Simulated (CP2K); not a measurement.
**GeH2 (SMILES [GeH2]): B3LYP/6-31G(d) (spherical functions)**

What is the energy change on altering one bond length of GeH2 at B3LYP/6-31G* (spherical functions)? 

The calculation is run with CP2K 2026.2.

## Step 1: The structure to begin with

GeH2 has 3 atoms, charge 0, and is taken as a singlet. As SMILES, `[GeH2]`. The coordinates come from a PBE0-D4/def2-TZVP relaxation.

Bond lengths: Ge1–H2 1.595 Å, Ge1–H3 1.594 Å. Angles: H2–Ge1–H3 90.6°.

## Step 2: A single-point energy at B3LYP/6-31G(d) (spherical functions)

molecule.xyz

```xyz
3

Ge    -0.570100     0.405100    -0.263700
H      0.783000     0.743600     0.509000
H     -0.212900    -1.148700    -0.245300
```

run.inp

```
&GLOBAL
 PROJECT run
 RUN_TYPE ENERGY
 PRINT_LEVEL MEDIUM
&END
&FORCE_EVAL
 METHOD Quickstep
 &DFT
  BASIS_SET_FILE_NAME ./6_31gs.basis
  POTENTIAL_FILE_NAME POTENTIAL
  &QS
   METHOD GAPW
   EPS_DEFAULT 1.0E-10
  &END
  &MGRID
   CUTOFF 280
   REL_CUTOFF 50
   NGRIDS 4
  &END
  &POISSON
   PERIODIC NONE
   POISSON_SOLVER MULTIPOLE
  &END
  &SCF
   SCF_GUESS ATOMIC
   EPS_SCF 1.0E-07
   MAX_SCF 100
   ADDED_MOS 5
   &DIAGONALIZATION
    ALGORITHM STANDARD
   &END
   &MIXING
    METHOD DIRECT_P_MIXING
    ALPHA 0.4
   &END
  &END
  &XC
   &XC_FUNCTIONAL
    &HYB_GGA_XC_B3LYP
    &END
   &END
   &HF
    FRACTION 0.2
    &SCREENING
     EPS_SCHWARZ 1.0E-10
    &END
    &MEMORY
     MAX_MEMORY 1050
    &END
   &END
  &END
  &PRINT
   &MOMENTS
    PERIODIC F
    REFERENCE COM
    MAX_MOMENT 1
   &END
   &MO ON
    ENERGIES T
    OCCUPATION_NUMBERS T
    NDIGITS 6
    &EACH
     QS_SCF 0
    &END
    ADD_LAST NUMERIC
   &END
   &LOWDIN ON
   &END
   &HIRSHFELD OFF
   &END
   &MO_MOLDEN ON
    NDIGITS 8
   &END
  &END
 &END
 &SUBSYS
  &CELL
   ABC 8.4 8.9 7.8
   PERIODIC NONE
  &END
  &TOPOLOGY
   COORD_FILE_NAME molecule.xyz
   COORD_FILE_FORMAT XYZ
   &CENTER_COORDINATES
   &END
  &END
  &KIND Ge
   BASIS_SET 6-31Gs
   POTENTIAL ALL
   LEBEDEV_GRID 194
   RADIAL_GRID 100
  &END
  &KIND H
   BASIS_SET 6-31Gs
   POTENTIAL ALL
   LEBEDEV_GRID 194
   RADIAL_GRID 100
  &END
 &END
&END
```

Started as:

```bash
OMP_NUM_THREADS=1 cp2k.psmp run.inp > run.out
```

The log of the run:

```text
CP2K| version string:                                       CP2K version 2026.2
[...]
 GLOBAL| Method name                                                        CP2K
[...]
 GLOBAL| Run type                                                         ENERGY
[...]
 DFT| Spin restricted Kohn-Sham (RKS) calculation                            RKS
 DFT| Multiplicity                                                             1
[...]
 DFT| Charge                                                                   0
[...]
 FUNCTIONAL| HYB_GGA_XC_B3LYP:
[...]
 QS| Method:                                                                GAPW
[...]
 QS| Density cutoff [a.u.]:                                                140.0
[...]
 QS| Relative density cutoff [a.u.]:                                        25.0
[...]
                             - Atoms:                                          3
[...]
                             - Spherical basis functions:                     36
[...]
 Number of electrons:                                                         34
[...]
     1 P_Mix/Diag. 0.40E+00    3.9     0.32823284     -2077.8585162473 -2.08E+03
[...]
    12 DIIS/Diag.  0.65E-07    1.6     0.00000008     -2077.9092853617  9.09E-13
  *** SCF run converged in    12 steps ***
[...]
  Overlap energy of the core charge distribution:               0.00000355155420
  Self energy of the core charge distribution:               -537.75625676301888
  Core Hamiltonian energy:                                  -1702.74497010504524
  Hartree energy:                                             123.96725608662594
  Exchange-correlation energy:                                -11.83744914577624
  Hartree-Fock Exchange energy:                               -15.59977870916896
[...]
                     Mulliken Population Analysis
 #  Atom  Element  Kind  Atomic population                           Net charge
       1     Ge       1         31.975648                              0.024352
       2     H        2          1.011630                             -0.011630
       3     H        2          1.012722                             -0.012722
 # Total charge                             34.000000                 -0.000000
[...]
  Dipole moment [Debye]
    X=  0.1401457E+00 Y= -0.9193682E-01 Z=  0.7482153E-01  Total=      0.1835523
 ENERGY| Total FORCE_EVAL ( QS ) energy [hartree]          -2077.909285361692127
[...]
```

It took 23 s on 1 thread of Intel Xeon at 2.60GHz (Ice Lake), shared host; peak memory 0.44 GiB.

## Step 3: The distorted shape, same level

qs.inp

```
&GLOBAL
  PROJECT qs
  RUN_TYPE ENERGY
  PRINT_LEVEL MEDIUM
&END GLOBAL

&FORCE_EVAL
  METHOD QS
  &DFT
    BASIS_SET_FILE_NAME ./6_31gs.basis
    POTENTIAL_FILE_NAME POTENTIAL
    &QS
      METHOD GAPW
      EPS_DEFAULT 1.0E-10
    &END QS
    &MGRID
      CUTOFF 280
      REL_CUTOFF 50
      NGRIDS 4
    &END MGRID
    &POISSON
      PERIODIC NONE
      POISSON_SOLVER MULTIPOLE
    &END POISSON
    &SCF
      SCF_GUESS ATOMIC
      EPS_SCF 1.0E-07
      MAX_SCF 80
      ADDED_MOS 5
      &DIAGONALIZATION
        ALGORITHM STANDARD
      &END DIAGONALIZATION
      &MIXING
        METHOD DIRECT_P_MIXING
        ALPHA 0.4
      &END MIXING
    &END SCF
    &XC
      &XC_FUNCTIONAL
        &HYB_GGA_XC_B3LYP
        &END HYB_GGA_XC_B3LYP
      &END XC_FUNCTIONAL
      &HF
        FRACTION 0.2
        &SCREENING
          EPS_SCHWARZ 1.0E-10
        &END SCREENING
        &MEMORY
          MAX_MEMORY 1050
        &END MEMORY
      &END HF
    &END XC
    &PRINT
      &MOMENTS
        PERIODIC F
        REFERENCE COM
        MAX_MOMENT 1
      &END MOMENTS
      &MO ON
        ENERGIES T
        OCCUPATION_NUMBERS T
        NDIGITS 6
        &EACH
          QS_SCF 0
        &END EACH
        ADD_LAST NUMERIC
      &END MO
      &LOWDIN ON
      &END LOWDIN
      &HIRSHFELD OFF
      &END HIRSHFELD
    &END PRINT
  &END DFT
  &SUBSYS
    &CELL
      ABC 8.4 9.1 7.8
      PERIODIC NONE
    &END CELL
    &COORD
      Ge    -0.623680     0.638169    -0.266460
      H      0.729420     0.976669     0.506240
      H     -0.212900    -1.148700    -0.245300
    &END COORD
    &TOPOLOGY
      &CENTER_COORDINATES
      &END CENTER_COORDINATES
    &END TOPOLOGY
    &KIND Ge
      BASIS_SET 6-31Gs
      POTENTIAL ALL
      LEBEDEV_GRID 194
      RADIAL_GRID 100
    &END KIND
    &KIND H
      BASIS_SET 6-31Gs
      POTENTIAL ALL
      LEBEDEV_GRID 194
      RADIAL_GRID 100
    &END KIND
  &END SUBSYS
&END FORCE_EVAL
```

Started as:

```bash
OMP_NUM_THREADS=1 cp2k.psmp qs.inp > qs.out
```

The log of the run:

```text
CP2K| version string:                                       CP2K version 2026.2
[...]
 GLOBAL| Method name                                                        CP2K
[...]
 GLOBAL| Run type                                                         ENERGY
[...]
 DFT| Spin restricted Kohn-Sham (RKS) calculation                            RKS
 DFT| Multiplicity                                                             1
[...]
 DFT| Charge                                                                   0
[...]
 FUNCTIONAL| HYB_GGA_XC_B3LYP:
[...]
 QS| Method:                                                                GAPW
[...]
 QS| Density cutoff [a.u.]:                                                140.0
[...]
 QS| Relative density cutoff [a.u.]:                                        25.0
[...]
                             - Atoms:                                          3
[...]
                             - Spherical basis functions:                     36
[...]
 Number of electrons:                                                         34
[...]
     1 P_Mix/Diag. 0.40E+00    3.9     0.33844526     -2077.7896342922 -2.08E+03
[...]
    13 DIIS/Diag.  0.14E-06    1.5     0.00000009     -2077.9002870015  2.73E-12
  *** SCF run converged in    13 steps ***
[...]
  Overlap energy of the core charge distribution:               0.00000179061582
  Self energy of the core charge distribution:               -537.75625676301888
  Core Hamiltonian energy:                                  -1702.81760951132287
  Hartree energy:                                             124.03403291724231
  Exchange-correlation energy:                                -11.80999745124882
  Hartree-Fock Exchange energy:                               -15.59089828954383
[...]
                     Mulliken Population Analysis
 #  Atom  Element  Kind  Atomic population                           Net charge
       1     Ge       1         31.912371                              0.087629
       2     H        2          1.011770                             -0.011770
       3     H        2          1.075859                             -0.075859
 # Total charge                             34.000000                 -0.000000
[...]
  Dipole moment [Debye]
    X= -0.1096991E-01 Y=  0.6014495E+00 Z=  0.7023637E-01  Total=      0.6056360
 ENERGY| Total FORCE_EVAL ( QS ) energy [hartree]          -2077.900287001452398
[...]
```

Wall time 25 s (1 thread of Intel Xeon at 2.60GHz (Ice Lake), shared host); peak memory 0.46 GiB.

## Step 4: What came out

At B3LYP/6-31G* (spherical functions):

| quantity | value |
| --- | --- |
| first shape: total energy | -2077.90929 Eh |
| first shape: dipole moment | 0.18 D |
| first shape: HOMO energy | -6.65 eV |
| first shape: LUMO energy | -3.23 eV |
| first shape: HOMO–LUMO gap | 3.42 eV |
| distorted shape: total energy | -2077.90029 Eh |
| distorted shape: dipole moment | 0.61 D |
| distorted shape: HOMO energy | -6.73 eV |
| distorted shape: LUMO energy | -3.31 eV |
| distorted shape: HOMO–LUMO gap | 3.41 eV |
| energy change with the Ge1–H3 bond stretched from 1.594 to 1.834 Å | 0.245 eV |

In words: With the Ge1–H3 bond stretched from 1.594 to 1.834 Å the energy rises by 0.24 eV (5.6 kcal/mol). The first shape isn't relaxed at this level, so the change isn't measured from a minimum.
